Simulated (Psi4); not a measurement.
**SiCl4 (silicon tetrachloride): wB97M-V/cc-pVDZ**

Aim: the energy change on altering one bond length of SiCl4 (silicon tetrachloride) at wB97M-V/cc-pVDZ, from 2 runs. 

The results are computed with Psi4 1.11.

9 further runs of the same task are left out: 9 that didn't finish.

## Step 1: The molecule

SiCl4 has 5 atoms, charge 0, and is taken as a singlet. SMILES: `Cl[Si](Cl)(Cl)Cl`. The coordinates come from a PBE0-D4/def2-TZVP relaxation.

Bond lengths: Cl1–Si2 2.021 Å, Si2–Cl3 2.022 Å, Si2–Cl4 2.022 Å, Si2–Cl5 2.021 Å. Angles: Cl1–Si2–Cl3 109.5°, Cl1–Si2–Cl4 109.5°, Cl1–Si2–Cl5 109.5°, Cl3–Si2–Cl4 109.5°, Cl3–Si2–Cl5 109.5°, Cl4–Si2–Cl5 109.5°.

## Step 2: The energy at wB97M-V/cc-pVDZ

job.dat

```
memory 1600 MB

molecule {
  Cl    -0.962600    -0.087600     1.762300
  Si     0.010000    -0.014700    -0.008300
  Cl     1.655400    -1.185900     0.078100
  Cl    -1.212100    -0.676900    -1.476100
  Cl     0.559300     1.891400    -0.397500
  symmetry c1
  no_reorient
  no_com
}

set globals {
  basis cc-pVDZ
  puream true
  e_convergence 1e-09
  d_convergence 1e-08
  scf_type pk
  dft_radial_points 99
  dft_spherical_points 590
}

e_tot = energy('wb97m-v')
```

Command:

```sh
$ psi4 -i job.dat -o job.out -n 1
```

job.out:

```text
[...]
  Running in c1 symmetry.
[...]
  Nuclear repulsion =  527.177977359409056
[...]
  Multiplicity = 1
[...]
  Nalpha       = 41
  Nbeta        = 41
[...]
    Number of basis functions: 90
[...]
   @RKS iter   1: -2130.36390947287418    1.91247e-01   3.25634e-03 ADIIS/DIIS
[...]
   @RKS iter   9: -2130.41350171603972   -1.13687e-11   2.14543e-09 DIIS
[...]
    Orbital Energies [Eh]
    ---------------------
    Doubly Occupied:
       1A   -101.904409     2A   -101.904400     3A   -101.904394
       4A   -101.904391     5A    -66.579366     6A     -9.672448
       7A     -9.672420     8A     -9.672412     9A     -9.672408
      10A     -7.374991    11A     -7.374984    12A     -7.374977
      13A     -7.374975    14A     -7.368697    15A     -7.368697
      16A     -7.368689    17A     -7.368689    18A     -7.368683
      19A     -7.368681    20A     -7.368680    21A     -7.368679
      22A     -5.593661    23A     -3.907965    24A     -3.907964
      25A     -3.907964    26A     -1.024202    27A     -0.970867
      28A     -0.970858    29A     -0.970853    30A     -0.665242
      31A     -0.553345    32A     -0.553340    33A     -0.553337
      34A     -0.478657    35A     -0.478656    36A     -0.461960
[...]
  @RKS Final Energy: -2130.41350171603972
   => Energetics <=
    Nuclear Repulsion Energy =            527.1779773594090557
    One-Electron Energy =               -3993.3300189328383567
    Two-Electron Energy =                1438.9288741271425351
    DFT Exchange-Correlation Energy =    -103.5261847379805005
    Empirical Dispersion Energy =           0.0000000000000000
    VV10 Nonlocal Energy =                  0.3358504682279967
    Total Energy =                      -2130.4135017160397183
[...]
 Multipole Moments:
 ------------------------------------------------------------------------------------
     Multipole            Electronic (a.u.)      Nuclear  (a.u.)        Total (a.u.)
 ------------------------------------------------------------------------------------
 L = 1.  Multiply by 2.5417464519 to convert [e a0] to [Debye]
 Dipole X            :         -1.5495887            1.5495754           -0.0000133
 Dipole Y            :          2.2844565           -2.2843009            0.0001556
 Dipole Z            :          1.2862123           -1.2861476            0.0000647
 Magnitude           :                                                    0.0001690
[...]
```

It took 3.9 min on 1 thread of Intel Xeon Platinum 8259CL at 2.50GHz (Skylake/Cascade Lake), shared host; peak memory 1 GiB.

## Step 3: The distorted shape

input.json

```json
{
 "schema_name": "qcschema_input",
 "schema_version": 1,
 "molecule": {
  "schema_name": "qcschema_molecule",
  "schema_version": 2,
  "symbols": ["Cl", "Si", "Cl", "Cl", "Cl"],
  "geometry": [-3.06469358, -4.48798427, 4.2128496, -1.22674595, -4.35022324, 0.86690052, 1.88260942, -6.56347048, 1.03017286, -3.53618025, -5.60159988, -1.90683948, 1.05692382, 3.57422799, -0.75116613],
  "molecular_charge": 0,
  "molecular_multiplicity": 1,
  "fix_symmetry": "c1",
  "fix_com": true,
  "fix_orientation": true
 },
 "driver": "energy",
 "model": {
  "method": "wb97m-v",
  "basis": "cc-pVDZ"
 },
 "keywords": {
  "reference": "rks",
  "puream": true,
  "e_convergence": 1e-09,
  "d_convergence": 1e-08,
  "scf_type": "pk",
  "dft_radial_points": 99,
  "dft_spherical_points": 590
 }
}
```

Command:

```sh
$ psi4 --qcschema input.json -n 1 --memory 1600MB
```

stdout:

```text
[...]
  Running in c1 symmetry.
[...]
  Nuclear repulsion =  438.174539507943052
[...]
  Multiplicity = 1
[...]
  Nalpha       = 41
  Nbeta        = 41
[...]
    Number of basis functions: 90
[...]
   @RKS iter   1: -2130.01365952269452   -4.91940e-02   4.99688e-03 ADIIS/DIIS
[...]
   @RKS iter  14: -2130.20304317783439   -5.91172e-12   5.19310e-09 DIIS
[...]
    Orbital Energies [Eh]
    ---------------------
    Doubly Occupied:
       1A   -101.958809     2A   -101.958801     3A   -101.958800
       4A   -101.806136     5A    -66.632684     6A     -9.726010
       7A     -9.725981     8A     -9.725976     9A     -9.565909
      10A     -7.428945    11A     -7.428936    12A     -7.428934
      13A     -7.422438    14A     -7.422429    15A     -7.422428
      16A     -7.421776    17A     -7.421767    18A     -7.421767
      19A     -7.270809    20A     -7.262094    21A     -7.262094
      22A     -5.645740    23A     -3.960681    24A     -3.959466
      25A     -3.959466    26A     -1.060763    27A     -1.019427
      28A     -1.019419    29A     -0.823303    30A     -0.702848
      31A     -0.590440    32A     -0.590437    33A     -0.552316
      34A     -0.516496    35A     -0.516494    36A     -0.491825
[...]
  @RKS Final Energy: -2130.20304317783439
   => Energetics <=
    Nuclear Repulsion Energy =            438.1745395079430523
    One-Electron Energy =               -3814.0059685914775400
    Two-Electron Energy =                1348.6773451170424778
    DFT Exchange-Correlation Energy =    -103.3894157673177858
    Empirical Dispersion Energy =           0.0000000000000000
    VV10 Nonlocal Energy =                  0.3404565559754414
    Total Energy =                      -2130.2030431778343882
[...]
 Multipole Moments:
 ------------------------------------------------------------------------------------
     Multipole            Electronic (a.u.)      Nuclear  (a.u.)        Total (a.u.)
 ------------------------------------------------------------------------------------
 L = 1.  Multiply by 2.5417464519 to convert [e a0] to [Debye]
 Dipole X            :         78.5053054          -79.4172333           -0.9119279
 Dipole Y            :        280.0789435         -283.2431782           -3.1642347
 Dipole Z            :        -55.4357173           56.0818937            0.6461764
 Magnitude           :                                                    3.3558215
[...]
```

The result, in JSON:

```text
{
 "driver": "energy",
 "model": {
  "method": "wb97m-v",
  "basis": "cc-pVDZ"
 },
 "success": true,
 "return_result": -2130.2030431778344,
 "properties": {
  "calcinfo_nbasis": 90,
  "calcinfo_nmo": 90,
  "calcinfo_nalpha": 41,
  "calcinfo_nbeta": 41,
  "calcinfo_natom": 5,
  "nuclear_repulsion_energy": 438.17453950794305,
  "return_energy": -2130.2030431778344,
  "scf_one_electron_energy": -3814.0059685914775,
  "scf_two_electron_energy": 1348.6773451170425,
  "scf_vv10_energy": 0.3404565559754414,
  "scf_xc_energy": -103.38941576731779,
  "scf_dipole_moment": [-0.911927943410916, -3.164234701702526, 0.6461764431002948],
  "scf_total_energy": -2130.2030431778344,
  "scf_iterations": 14
 }
}
```

Wall time 3.5 min (1 thread of Intel Xeon Platinum 8259CL at 2.50GHz (Skylake/Cascade Lake), shared host); peak memory 1.1 GiB.

## Step 4: Outcome

Level: wB97M-V/cc-pVDZ.

```
                                                           quantity           value
                                          first shape: total energy  -2130.41350 Eh
                                         first shape: dipole moment          0.00 D
                                           first shape: HOMO energy       -11.73 eV
                                           first shape: LUMO energy         1.60 eV
                                         first shape: HOMO–LUMO gap        13.33 eV
                                      distorted shape: total energy  -2130.20304 Eh
                                     distorted shape: dipole moment          8.53 D
                                       distorted shape: HOMO energy        -8.60 eV
                                       distorted shape: LUMO energy        -4.46 eV
                                     distorted shape: HOMO–LUMO gap         4.14 eV
energy change with the Si2–Cl5 bond stretched from 2.021 to 4.447 Å        5.727 eV
```

With the Si2–Cl5 bond stretched from 2.021 to 4.447 Å the energy rises by 5.73 eV (553 kJ/mol). The first shape isn't relaxed at this level, so the change isn't measured from a minimum. A restricted reference can't describe the breaking bond well at this length.
